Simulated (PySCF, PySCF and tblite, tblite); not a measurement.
# C₆H₈F₂O: conformers and averaged spectra, part 2 of 2

PySCF and tblite. Atoms count from 0. Earlier steps stand in the parts before.

### 5 Couplings, conformer 1: B3LYP/pcJ-1+6-31G*

What the job is given:

```
{"job": {"xc": "B3LYP", "basis": {"default": "6-31G*", "H": "pcJ-1", "F": "pcJ-1"}, "nuclei": ["H", "F", "P", "Si", "B"], "kind": "j"}, "charge": 0, "multiplicity": 1}
F      3.093707    -0.574584    -0.755861
C      2.436710     0.423459    -0.107257
F      2.967118     0.455765     1.140691
C      0.952817     0.166086    -0.069278
C      0.414005    -0.842959     0.609404
C     -1.067699    -1.045348     0.682018
C     -1.770890     0.233403     0.230602
C     -1.094777     0.748566    -1.036551
O      0.265461     1.081245    -0.812507
H      2.671391     1.372004    -0.611137
H      1.055294    -1.521476     1.146903
H     -1.352364    -1.297599     1.705228
H     -1.357466    -1.887705     0.046311
H     -2.827590     0.054945     0.034782
H     -1.682662     0.993863     1.008509
H     -1.148923    -0.014921    -1.823785
H     -1.561130     1.667285    -1.397980
```

What it wrote:

```text
coarse grid: 14736 points
cycle   1  E = -508.2473734772  dE =  1.358e+00  |g| = 8.835e-01  |ddm| = 3.689e+00
cycle   2  E = -508.0880135823  dE =  1.594e-01  |g| = 1.339e+00  |ddm| = 1.412e+00
cycle   3  E = -508.3840285190  dE = -2.960e-01  |g| = 9.334e-02  |ddm| = 8.741e-01
cycle   4  E = -508.3856320040  dE = -1.603e-03  |g| = 4.290e-02  |ddm| = 1.213e-01
cycle   5  E = -508.3860570521  dE = -4.250e-04  |g| = 9.399e-03  |ddm| = 4.500e-02
cycle   6  E = -508.3860711231  dE = -1.407e-05  |g| = 4.616e-03  |ddm| = 1.087e-02
cycle   7  E = -508.3860752459  dE = -4.123e-06  |g| = 1.028e-03  |ddm| = 4.586e-03
final grid: 144640 points
cycle   8  E = -508.3480701666  dE = -1.063e-04  |g| = 8.206e-03  |ddm| = 2.534e-02
cycle   9  E = -508.3480587753  dE =  1.139e-05  |g| = 1.153e-02  |ddm| = 1.480e-02
cycle  10  E = -508.3480838611  dE = -2.509e-05  |g| = 9.025e-04  |ddm| = 8.431e-03
cycle  11  E = -508.3480839847  dE = -1.237e-07  |g| = 3.814e-04  |ddm| = 9.119e-04
cycle  12  E = -508.3480840132  dE = -2.848e-08  |g| = 1.399e-04  |ddm| = 4.032e-04
cycle  13  E = -508.3480840177  dE = -4.506e-09  |g| = 4.162e-05  |ddm| = 1.595e-04
cycle  14  E = -508.3480840181  dE = -3.655e-10  |g| = 1.132e-05  |ddm| = 4.431e-05
converged SCF energy = -508.3480840181

Indirect spin-spin couplings (Hz)
  i      j    bonds     total        FC       PSO       DSO        SD
  0 F    2 F    2    279.869    69.030   119.027    -0.470    92.283
  0 F    9 H    2     60.924    63.876     1.461    -0.781    -3.631
  0 F   10 H    4     -3.975    -4.198    -0.512     0.563     0.172
  0 F   11 H    5      5.118     5.322     0.594    -0.833     0.035
  0 F   12 H    5     10.006    10.097     0.213    -0.350     0.046
  0 F   13 H    6     -0.304    -0.129     0.710    -0.935     0.051
  0 F   14 H    6     -0.193    -0.060     0.675    -0.892     0.084
  0 F   15 H    5     -0.884    -0.958     0.345    -0.190    -0.080
  0 F   16 H    5     -0.240    -0.018     0.880    -0.998    -0.105
  2 F    9 H    2     60.378    63.262     1.463    -0.810    -3.536
  2 F   10 H    4     -0.506    -0.704    -0.919     0.949     0.169
  2 F   11 H    5      2.751     3.013     0.114    -0.373    -0.003
  2 F   12 H    5      6.050     6.237     0.669    -0.884     0.028
  2 F   15 H    5     -1.092    -0.795     0.739    -1.074     0.039
  2 F   16 H    5      0.772     0.981     0.843    -0.999    -0.053
  9 H   10 H    4     -0.308     0.271     1.283    -1.862         -
  9 H   12 H    5     -0.516    -0.126     0.826    -1.216         -
  9 H   13 H    6     -0.381    -0.029     0.777    -1.129         -
  9 H   14 H    6     -0.179    -0.003     0.322    -0.498         -
  9 H   15 H    5     -0.234     0.017     0.497    -0.749         -
  9 H   16 H    5     -0.227    -0.034     0.387    -0.579         -
 10 H   11 H    3      7.313     7.242     0.090    -0.018         -
 10 H   12 H    3      2.637     2.876     0.568    -0.808         -
 10 H   13 H    4      0.937     1.460     1.217    -1.740         -
 10 H   14 H    4     -0.874    -0.462     0.757    -1.170         -
 10 H   15 H    5     -0.958    -0.516     0.749    -1.190         -
 10 H   16 H    5     -0.230     0.433     1.227    -1.890         -
 11 H   12 H    2    -18.663   -18.407     1.806    -2.062         -
 11 H   13 H    3      1.245     1.471     0.533    -0.759         -
 11 H   14 H    3      5.633     5.544    -0.064     0.153         -
 11 H   15 H    4      0.308     0.790     1.126    -1.609         -
 11 H   16 H    4      1.615     2.132     1.244    -1.762         -
 12 H   13 H    3      6.722     6.638     0.052     0.032         -
 12 H   14 H    3     11.683    12.517     1.781    -2.615         -
 12 H   15 H    4      1.006     0.604    -0.938     1.340         -
 12 H   16 H    4     -0.866    -0.385     1.011    -1.492         -
 13 H   14 H    2    -13.823   -13.492     1.800    -2.132         -
 13 H   15 H    3      1.882     1.886     0.245    -0.249         -
 13 H   16 H    3      2.623     2.663     0.241    -0.280         -
 14 H   15 H    3     11.928    12.819     1.785    -2.675         -
 14 H   16 H    3      3.748     3.773     0.192    -0.217         -
 15 H   16 H    2    -11.506   -11.115     1.608    -1.999         -
```

Run time: 86 s. Hardware: 1 thread of Arm Neoverse N1, shared host; peak memory 0.99 GiB.

This run: HOMO -6.27 eV, LUMO 0.14 eV; dipole 3.23 D.

### 6 Couplings, conformer 2: B3LYP/pcJ-1+6-31G*

What the job is given:

```
{"job": {"xc": "B3LYP", "basis": {"default": "6-31G*", "H": "pcJ-1", "F": "pcJ-1"}, "nuclei": ["H", "F", "P", "Si", "B"], "kind": "j"}, "charge": 0, "multiplicity": 1}
F      3.017028     0.371766     1.036502
C      2.462309     0.199881    -0.188142
F      2.840987     1.270942    -0.928006
C      0.959752     0.093771    -0.103352
C      0.297881    -0.986430    -0.513760
C     -1.188026    -1.105602    -0.358602
C     -1.673361    -0.060493     0.643950
C     -1.013034     1.275906     0.320049
O      0.396156     1.207419     0.430546
H      2.914356    -0.697161    -0.638655
H      0.831702    -1.814933    -0.948016
H     -1.440473    -2.110478    -0.014530
H     -1.676391    -0.962046    -1.327479
H     -2.756882     0.046537     0.609067
H     -1.383487    -0.358561     1.653010
H     -1.275829     1.584217    -0.700744
H     -1.319684     2.057293     1.018253
```

What it wrote:

```text
coarse grid: 14736 points
cycle   1  E = -508.2437935236  dE =  1.370e+00  |g| = 8.904e-01  |ddm| = 3.702e+00
cycle   2  E = -508.0737161950  dE =  1.701e-01  |g| = 1.369e+00  |ddm| = 1.437e+00
cycle   3  E = -508.3823840578  dE = -3.087e-01  |g| = 1.093e-01  |ddm| = 9.101e-01
cycle   4  E = -508.3842472356  dE = -1.863e-03  |g| = 6.140e-02  |ddm| = 1.432e-01
cycle   5  E = -508.3850324332  dE = -7.852e-04  |g| = 2.156e-02  |ddm| = 6.816e-02
cycle   6  E = -508.3851317587  dE = -9.933e-05  |g| = 6.795e-03  |ddm| = 2.439e-02
cycle   7  E = -508.3851424920  dE = -1.073e-05  |g| = 8.093e-04  |ddm| = 6.792e-03
cycle   8  E = -508.3851426202  dE = -1.282e-07  |g| = 2.974e-04  |ddm| = 8.050e-04
final grid: 144640 points
cycle   9  E = -508.3481946820  dE = -1.086e-04  |g| = 8.670e-03  |ddm| = 2.770e-02
cycle  10  E = -508.3481809031  dE =  1.378e-05  |g| = 1.239e-02  |ddm| = 1.536e-02
cycle  11  E = -508.3482098276  dE = -2.892e-05  |g| = 1.407e-03  |ddm| = 9.159e-03
cycle  12  E = -508.3482101892  dE = -3.616e-07  |g| = 5.685e-04  |ddm| = 1.752e-03
cycle  13  E = -508.3482102541  dE = -6.487e-08  |g| = 1.956e-04  |ddm| = 6.153e-04
cycle  14  E = -508.3482102616  dE = -7.506e-09  |g| = 4.238e-05  |ddm| = 1.669e-04
cycle  15  E = -508.3482102620  dE = -3.821e-10  |g| = 1.071e-05  |ddm| = 4.462e-05
converged SCF energy = -508.3482102620

Indirect spin-spin couplings (Hz)
  i      j    bonds     total        FC       PSO       DSO        SD
  0 F    2 F    2    290.967    61.187   135.214    -0.470    95.037
  0 F    9 H    2     58.479    61.669     1.145    -0.785    -3.550
  0 F   10 H    4     -2.599    -1.872     0.895    -0.629    -0.992
  0 F   11 H    5      5.632     5.649     0.638    -0.660     0.005
  0 F   12 H    5      5.015     5.095     0.783    -1.034     0.171
  0 F   13 H    6     -0.225     0.053     0.698    -0.926    -0.049
  0 F   15 H    5     -0.378     0.001     0.800    -1.093    -0.088
  0 F   16 H    5     -0.218     0.065     0.375    -0.657    -0.001
  2 F    9 H    2     58.726    61.928     1.106    -0.785    -3.523
  2 F   10 H    4     -2.301    -1.550     0.919    -0.635    -1.036
  2 F   11 H    5      1.824     1.796     0.823    -1.006     0.212
  2 F   12 H    5      8.181     8.179     0.578    -0.551    -0.025
  2 F   13 H    6     -0.366    -0.084     0.723    -0.958    -0.047
  2 F   14 H    6     -0.416    -0.100     0.636    -0.877    -0.075
  2 F   15 H    5     -0.476    -0.362     0.038    -0.117    -0.033
  2 F   16 H    5     -0.201     0.096     0.480    -0.769    -0.009
  9 H   10 H    4      0.606    -0.040    -1.649     2.295         -
  9 H   11 H    5     -0.280    -0.107     0.330    -0.503         -
  9 H   12 H    5     -0.373    -0.151     0.420    -0.642         -
  9 H   13 H    6     -0.368    -0.005     0.791    -1.153         -
  9 H   14 H    6     -0.225     0.012     0.469    -0.707         -
  9 H   15 H    5     -0.425    -0.079     0.716    -1.062         -
  9 H   16 H    5     -0.192     0.273     1.060    -1.525         -
 10 H   11 H    3      7.029     6.963     0.145    -0.079         -
 10 H   12 H    3      2.377     2.631     0.633    -0.887         -
 10 H   13 H    4      0.824     1.353     1.245    -1.775         -
 10 H   14 H    4     -0.863    -0.445     0.788    -1.205         -
 10 H   15 H    5     -0.939    -0.488     0.782    -1.234         -
 10 H   16 H    5     -0.262     0.406     1.246    -1.914         -
 11 H   12 H    2    -18.434   -18.181     1.817    -2.071         -
 11 H   13 H    3      1.330     1.551     0.528    -0.750         -
 11 H   14 H    3      5.576     5.491    -0.053     0.138         -
 11 H   15 H    4      0.260     0.742     1.126    -1.607         -
 11 H   16 H    4      1.700     2.217     1.244    -1.761         -
 12 H   13 H    3      6.645     6.562     0.058     0.025         -
 12 H   14 H    3     11.752    12.586     1.787    -2.621         -
 12 H   15 H    4      0.955     0.551    -0.940     1.344         -
 12 H   16 H    4     -0.823    -0.341     1.013    -1.495         -
 13 H   14 H    2    -13.809   -13.478     1.797    -2.127         -
 13 H   15 H    3      1.933     1.933     0.235    -0.236         -
 13 H   16 H    3      2.519     2.562     0.242    -0.285         -
 14 H   15 H    3     11.942    12.832     1.778    -2.667         -
 14 H   16 H    3      3.838     3.856     0.171    -0.188         -
 15 H   16 H    2    -11.555   -11.170     1.587    -1.973         -
```

Wall time 87 s (1 thread of Arm Neoverse N1, shared host); peak memory 0.99 GiB.

This run: HOMO -6.38 eV, LUMO 0.21 eV; dipole 3.72 D.

### 7 Averages: properties at PBE0/pcSseg-1

What the job is given:

```
{"job": {"study": "conf", "smiles": "FC(F)C1=CCCCO1", "search": {"seed": 351, "n_embed": 90, "ff_keep": 18, "window": 3.0, "nmax": 5, "temps": [180, 230, 298.15, 330, 400], "t_ref": 298.15, "order": 0.002}, "level": {"nmr": {"xc": "PBE0", "basis": "pcSseg-1"}, "j": {"xc": "B3LYP", "basis": {"default": "6-31G*", "H": "pcJ-1", "F": "pcJ-1"}, "nuclei": ["H", "F", "P", "Si", "B"]}}, "kind": "conf"}, "charge": 0, "multiplicity": 1}
F      3.017028     0.371766     1.036502
C      2.462309     0.199881    -0.188142
F      2.840987     1.270942    -0.928006
C      0.959752     0.093771    -0.103352
C      0.297881    -0.986430    -0.513760
C     -1.188026    -1.105602    -0.358602
C     -1.673361    -0.060493     0.643950
C     -1.013034     1.275906     0.320049
O      0.396156     1.207419     0.430546
H      2.914356    -0.697161    -0.638655
H      0.831702    -1.814933    -0.948016
H     -1.440473    -2.110478    -0.014530
H     -1.676391    -0.962046    -1.327479
H     -2.756882     0.046537     0.609067
H     -1.383487    -0.358561     1.653010
H     -1.275829     1.584217    -0.700744
H     -1.319684     2.057293     1.018253
```

What it wrote:

```text
conformer  sym    E(xTB)   E(DFT)   G(298.15 K)  weight  dipole/D
    1     C1      0.000    0.243    0.200   0.4163    3.247
    2     C1      2.763    0.000    0.000   0.5837    3.755

mean shielding (ppm) by class
class atoms           180 K      230 K   298.15 K      330 K      400 K
  0 F  0,2          304.927    304.574    304.268    304.165    303.992
  1 C  1             66.538     66.577     66.611     66.623     66.642
  2 C  3             28.201     28.108     28.029     28.002     27.956
  3 C  4             78.672     78.698     78.722      78.73     78.743
  4 C  5            162.622    162.633    162.642    162.645     162.65
  5 C  6            162.115    162.106    162.098    162.096    162.091
  6 C  7            118.231    118.203    118.179    118.171    118.158
  7 O  8            223.611    223.429    223.271    223.218    223.129
  8 H  9             25.613      25.61     25.607     25.607     25.605
  9 H  10            26.386     26.368     26.353     26.348     26.339
 10 H  11,12         29.506     29.504     29.502     29.501       29.5
 11 H  13,14         30.013     30.012     30.012     30.012     30.012
 12 H  15,16         27.526     27.526     27.527     27.527     27.528
```

The search (ETKDG and KDG, MMFF94s, GFN2-xTB) embedded 90 structures, kept 3 distinct ones after the force field and 2 after xTB; 2 were carried on (window 3.0 kcal/mol at the search's own energies). Energies: PBE0/pcSseg-1 with D3(BJ).

Conformer by conformer (298 K):

| no. | group | mirror pair | ΔE xTB | ΔE DFT | ΔG | weight (%) | μ (D) | F0–C1–C3–O8 (°) | A, B, C (GHz) |
| --- | --- | --- | --- | --- | --- | --- | --- | --- | --- |
| 1 | C1 | yes | 0.00 | 0.24 | 0.20 | 41.6 | 3.25 | -113 | 3.30, 1.04, 0.94 |
| 2 | C1 | yes | 2.76 | 0.00 | 0.00 | 58.4 | 3.75 | 60 | 3.34, 1.05, 0.96 |

Energies in kcal/mol. ΔG holds xTB vibrations and rotation, symmetry numbers and mirror pairs.

Weights (%) by temperature:

| no. | 180 K | 230 K | 298 K | 330 K | 400 K |
| --- | --- | --- | --- | --- | --- |
| 2 | 64.5 | 61.2 | 58.4 | 57.4 | 55.8 |
| 1 | 35.5 | 38.8 | 41.6 | 42.6 | 44.2 |

Other ways of weighting, at the same temperature:

| scheme | 2 | 1 | mean μ (D) |
| --- | --- | --- | --- |
| DFT free energy | 58 | 42 | 3.54 |
| DFT energy, symmetry counted | 60 | 40 | 3.55 |
| DFT energy alone | 60 | 40 | 3.55 |
| xTB energy, symmetry counted | 1 | 99 | 3.25 |
| xTB free energy | 1 | 99 | 3.25 |
| lowest conformer only | 100 | 0 | 3.75 |
| equal weights | 50 | 50 | 3.50 |

Shifts against references run at the same level (13C TMS 186.9, 1H TMS 31.72, 19F CFCl3 170.9, 17O H2O 336.1 ppm of shielding), by class of atoms, at 298 K:

| atoms | environment | no. 2 | no. 1 | average |
| --- | --- | --- | --- | --- |
| C3 | alkene carbon bearing oxygen | 157.7 | 160.5 | 158.9 |
| C1 | allylic sp3 CH bonded to 2 F | 120.8 | 119.6 | 120.3 |
| C4 | β carbon of an enol-ether or enamine type C=C | 108.5 | 107.7 | 108.2 |
| C7 | sp3 CH2 bonded to O | 68.4 | 69.2 | 68.7 |
| C6 | sp3 CH2 in a ring | 24.7 | 25.0 | 24.8 |
| C5 | allylic sp3 CH2 | 24.4 | 24.1 | 24.3 |
| H9 | hydrogen on an allylic sp3 CH bonded to 2 F | 6.07 | 6.16 | 6.11 |
| H10 | hydrogen on a β carbon of an enol-ether or enamine type C=C | 5.14 | 5.68 | 5.36 |
| H15, H16 | hydrogen on an sp3 CH2 bonded to O | 4.20 | 4.18 | 4.19 |
| H11, H12 | hydrogen on an allylic sp3 CH2 | 2.18 | 2.26 | 2.21 |
| H13, H14 | hydrogen on an sp3 CH2 in a ring | 1.70 | 1.71 | 1.70 |
| F0, F2 | fluorine of a CF2 group | -137.8 | -127.1 | -133.3 |
| O8 | ether oxygen | 110.5 | 116.0 | 112.8 |

Couplings (Hz, B3LYP/pcJ-1+6-31G*; one pair named for each class), from conformers that hold 100 % of the weight:

| pair | bonds | no. 2 | no. 1 | average |
| --- | --- | --- | --- | --- |
| F0–F2 | 2 | 291.0 | 279.9 | 286.4 |
| F0–H9 | 2 | 58.6 | 60.6 | 59.5 |
| H11–H12 | 2 | -18.4 | -18.7 | -18.5 |
| H13–H14 | 2 | -13.8 | -13.8 | -13.8 |
| H15–H16 | 2 | -11.6 | -11.5 | -11.5 |
| H13–H16 | 3 | 7.2 | 7.3 | 7.2 |
| H11–H13 | 3 | 6.5 | 6.5 | 6.5 |
| H11–H14 | 3 | 6.1 | 6.2 | 6.1 |
| H10–H11 | 3 | 4.7 | 5.0 | 4.8 |
| H13–H15 | 3 | 2.9 | 2.8 | 2.9 |
| F0–H10 | 4 | -2.5 | -2.2 | -2.4 |
| H11–H16 | 4 | 1.3 | 1.3 | 1.3 |

Effective distances for nuclear Overhauser effects, ⟨r⁻⁶⟩^(−1/6) over all pairs of two classes (Å): H10···H11 2.56; H11···H13 2.56; H13···H15 2.58; H9···H10 2.59; H11···H15 3.21; H10···H13 3.95.

### 8 Results

What follows sums up all 2 parts.

| quantity | value |
| --- | --- |
| conformers | 2; the first in weight is no. 2 (C1), 58 % at 298 K |
| root-mean-square dipole | 3.55 D |
| averaged 13C shifts (PBE0/pcSseg-1) | 158.9, 120.3, 108.2, 68.7, 24.8, 24.3 ppm |
| averaged 1H shifts (PBE0/pcSseg-1) | 6.11, 5.36, 4.19, 2.21, 1.70 ppm |
| averaged 19F shifts (PBE0/pcSseg-1) | -133.3 ppm |

What this shows: Conformer 2 leads with 58 % at 298 K, and its share goes from 65 % at 180 K to 56 % at 400 K. xTB puts no. 1 lowest, DFT no. 2. Among conformers over 5 %, H10 differs by 0.54 ppm, while the average moves by 0.05 ppm from 180 to 400 K.
